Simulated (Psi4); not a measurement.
# revPBE/def2-SVP (core potential) run of SnNH4Cl (SMILES [NH2][SnH2][Cl])

What is the energy change on altering one bond length of SnNH4Cl at revPBE/def2-SVP (core potential)? 

Program for the calculation: Psi4 1.11.

22 further runs of the same task are left out: 20 that didn't finish, 2 set aside as unsound or not needed.

**1. The molecule**

SnNH4Cl has 7 atoms, charge 0, and is taken as a singlet. SMILES: `[NH2][SnH2][Cl]`. Geometry: relaxed at PBE0-D4/def2-TZVP. This is one conformer, not always the lowest.

Bond lengths: N1–Sn2 2.002 Å, Sn2–Cl3 2.335 Å, N1–H4 1.009 Å, N1–H5 1.009 Å, Sn2–H6 1.700 Å, Sn2–H7 1.700 Å. Angles: N1–Sn2–Cl3 106.6°, N1–Sn2–H6 110.9°, N1–Sn2–H7 110.9°, Cl3–Sn2–H6 105.3°, Cl3–Sn2–H7 105.3°, Sn2–N1–H4 116.4°, Sn2–N1–H5 116.4°, H6–Sn2–H7 117.0°, H4–N1–H5 109.9°.

**2. The energy at revPBE/def2-SVP (core potential)**

clh4nsn.inp

```
memory 2200 mb

molecule molecule1 {
  0 1
  N     -0.972800    -0.020100    -0.835200
  Sn     0.562300     0.041400     0.449100
  Cl     0.846400    -2.133500     1.251000
  H     -1.803500     0.485500    -0.566500
  H     -0.756400     0.165200    -1.803000
  H      0.172800     0.976800     1.814600
  H      2.012400     0.416800    -0.355700
  symmetry c1
  no_reorient
  no_com
}

set {
  basis def2-SVP
  reference rks
  puream true
  e_convergence 1e-09
  d_convergence 1e-08
  scf_type pk
  dft_radial_points 99
  dft_spherical_points 590
}

energy_value, wavefunction = energy("revpbe", return_wfn=True)
```

Command:

```console
psi4 -i clh4nsn.inp -o clh4nsn.out -n 1
```

clh4nsn.out:

```text
[...]
    !!!  WARNING: ECP capability is in beta. Please check occupations closely.  !!!
[...]
  Running in c1 symmetry.
[...]
  Nuclear repulsion =  186.923705781262044
[...]
  Multiplicity = 1
[...]
  Nalpha       = 25
  Nbeta        = 25
[...]
    Number of basis functions: 78
[...]
   @RKS iter   1:  -731.05038375835147   -9.65866e-01   1.15784e-02 DIIS/ADIIS
[...]
   @RKS iter  12:  -731.42857412430658   -4.77485e-12   7.22901e-09 DIIS
[...]
    Orbital Energies [Eh]
    ---------------------
    Doubly Occupied:
       1A   -100.620695     2A    -13.997041     3A     -9.143614
       4A     -6.966525     5A     -6.958985     6A     -6.958877
       7A     -4.918344     8A     -3.300924     9A     -3.297922
      10A     -3.297283    11A     -0.968058    12A     -0.964611
      13A     -0.962196    14A     -0.959122    15A     -0.958626
      16A     -0.751173    17A     -0.703667    18A     -0.471975
      19A     -0.435096    20A     -0.337071    21A     -0.313107
      22A     -0.311065    23A     -0.253029    24A     -0.249640
      25A     -0.215466
[...]
  @RKS Final Energy:  -731.42857412430658
   => Energetics <=
    Nuclear Repulsion Energy =            186.9237057812620435
    One-Electron Energy =               -1461.3283058066758713
    Two-Electron Energy =                 597.6592809346922195
    DFT Exchange-Correlation Energy =     -54.6832550335849348
    Empirical Dispersion Energy =           0.0000000000000000
    VV10 Nonlocal Energy =                  0.0000000000000000
    Total Energy =                       -731.4285741243065786
[...]
 Multipole Moments:
 ------------------------------------------------------------------------------------
     Multipole            Electronic (a.u.)      Nuclear  (a.u.)        Total (a.u.)
 ------------------------------------------------------------------------------------
 L = 1.  Multiply by 2.5417464519 to convert [e a0] to [Debye]
 Dipole X            :        -37.2403089           36.9915779           -0.2487310
 Dipole Y            :         64.4633840          -63.2209765            1.2424075
 Dipole Z            :        -46.6227059           46.0907981           -0.5319078
 Magnitude           :                                                    1.3741795
[...]
```

It took 10 s on 1 thread of Intel Xeon 6975P-C (Granite Rapids), shared host; peak memory 0.98 GiB.

**3. The distorted shape: energy and gradient at revPBE/def2-SVP (core potential)**

job.dat

```
memory 2200 mb

molecule molecule1 {
  0 1
  N     -1.36735480    -0.32463605    -1.73064142
  Sn     1.53356377    -0.20841789     0.69633384
  Cl     2.07043496    -4.31838324     2.21170522
  H     -3.40812107     0.91746203    -1.07052985
  H     -0.95841807     0.02553020    -3.55951836
  H      0.79751545     1.55923192     3.27675486
  H      4.27385563     0.50098529    -0.82451774
  units au
  symmetry c1
}

set globals {
  basis def2-SVP
  reference rks
  puream true
  e_convergence 1e-09
  d_convergence 1e-08
  scf_type pk
  dft_radial_points 99
  dft_spherical_points 590
}

e, wfn = gradient('revpbe', return_wfn=True)
oeprop(wfn, 'DIPOLE', 'MULLIKEN_CHARGES', 'MAYER_INDICES')
```

Command:

```console
psi4 job.dat job.out -n 1
```

job.out:

```text
[...]
    !!!  WARNING: ECP capability is in beta. Please check occupations closely.  !!!
[...]
  Running in c1 symmetry.
[...]
  Nuclear repulsion =  185.551511936153190
[...]
  Multiplicity = 1
[...]
  Nalpha       = 25
  Nbeta        = 25
[...]
    Number of basis functions: 78
[...]
   @RKS iter   1:  -730.98135010608667   -1.02189e+00   1.17878e-02 DIIS/ADIIS
[...]
   @RKS iter  13:  -731.39155904668951   -2.95586e-12   2.99135e-09 DIIS
[...]
  @RKS Final Energy:  -731.39155904668951
   => Energetics <=
    Nuclear Repulsion Energy =            185.5515119361531902
    One-Electron Energy =               -1458.6821073536084441
    Two-Electron Energy =                 596.3258714013927602
    DFT Exchange-Correlation Energy =     -54.5868350306270429
    Empirical Dispersion Energy =           0.0000000000000000
    VV10 Nonlocal Energy =                  0.0000000000000000
    Total Energy =                       -731.3915590466895082
[...]
  -Total Gradient:
     Atom            X                  Y                   Z
    ------   -----------------  -----------------  -----------------
       1        0.097224139222    -0.038314787805    -0.031828203282
       2       -0.005994935139    -0.011657344158    -0.005679636831
       3       -0.002104536728     0.015988449581    -0.005763991131
       4       -0.085404407198     0.048033944245     0.029773210948
       5        0.001693653869    -0.007685461264     0.015615594331
       6        0.001319500807    -0.004382970792    -0.005979104208
       7       -0.006731678078    -0.002010743093     0.003863256532
[...]
 Multipole Moments:
 ------------------------------------------------------------------------------------
     Multipole            Electronic (a.u.)      Nuclear  (a.u.)        Total (a.u.)
 ------------------------------------------------------------------------------------
 L = 1.  Multiply by 2.5417464519 to convert [e a0] to [Debye]
 Dipole X            :          8.4442959           -8.7087946           -0.2644987
 Dipole Y            :         27.1798312          -25.9331485            1.2466826
 Dipole Z            :         -0.2764449           -0.2401860           -0.5166308
 Magnitude           :                                                    1.3751671
[...]
  Mulliken Charges: (a.u.)
   Center  Symbol    Alpha    Beta     Spin     Total
       1     N     3.72098  3.72098  0.00000 -0.44195
       2    SN    10.70619 10.70619  0.00000  0.58763
       3    CL     8.64136  8.64136  0.00000 -0.28272
       4     H     0.41665  0.41665  0.00000  0.16670
       5     H     0.43326  0.43326  0.00000  0.13349
       6     H     0.54106  0.54106  0.00000 -0.08212
       7     H     0.54052  0.54052  0.00000 -0.08103
   Total alpha = 25.00000, Total beta = 25.00000, Total charge =  0.00000
  Mayer Bond Indices:
[...]
```

Wall time 13 s (1 thread of Intel Xeon 6975P-C (Granite Rapids), shared host); peak memory 0.99 GiB.

**4. Summary of results**

At revPBE/def2-SVP (core potential):

| quantity | value |
| --- | --- |
| first shape: total energy | -731.42857 Eh |
| first shape: dipole moment | 3.49 D |
| first shape: HOMO energy | -5.86 eV |
| first shape: LUMO energy | -0.97 eV |
| first shape: HOMO–LUMO gap | 4.89 eV |
| distorted shape: total energy | -731.39156 Eh |
| distorted shape: dipole moment | 3.50 D |
| distorted shape: HOMO energy | -5.78 eV |
| distorted shape: LUMO energy | -1.41 eV |
| distorted shape: HOMO–LUMO gap | 4.36 eV |
| distorted shape: largest force on an atom | 5.617 eV/Å |
| energy change with the N1–H4 bond stretched from 1.009 to 1.312 Å | 1.007 eV |

With the N1–H4 bond stretched from 1.009 to 1.312 Å the energy rises by 1.01 eV (97 kJ/mol). The first shape isn't relaxed at this level, so the change isn't measured from a minimum.
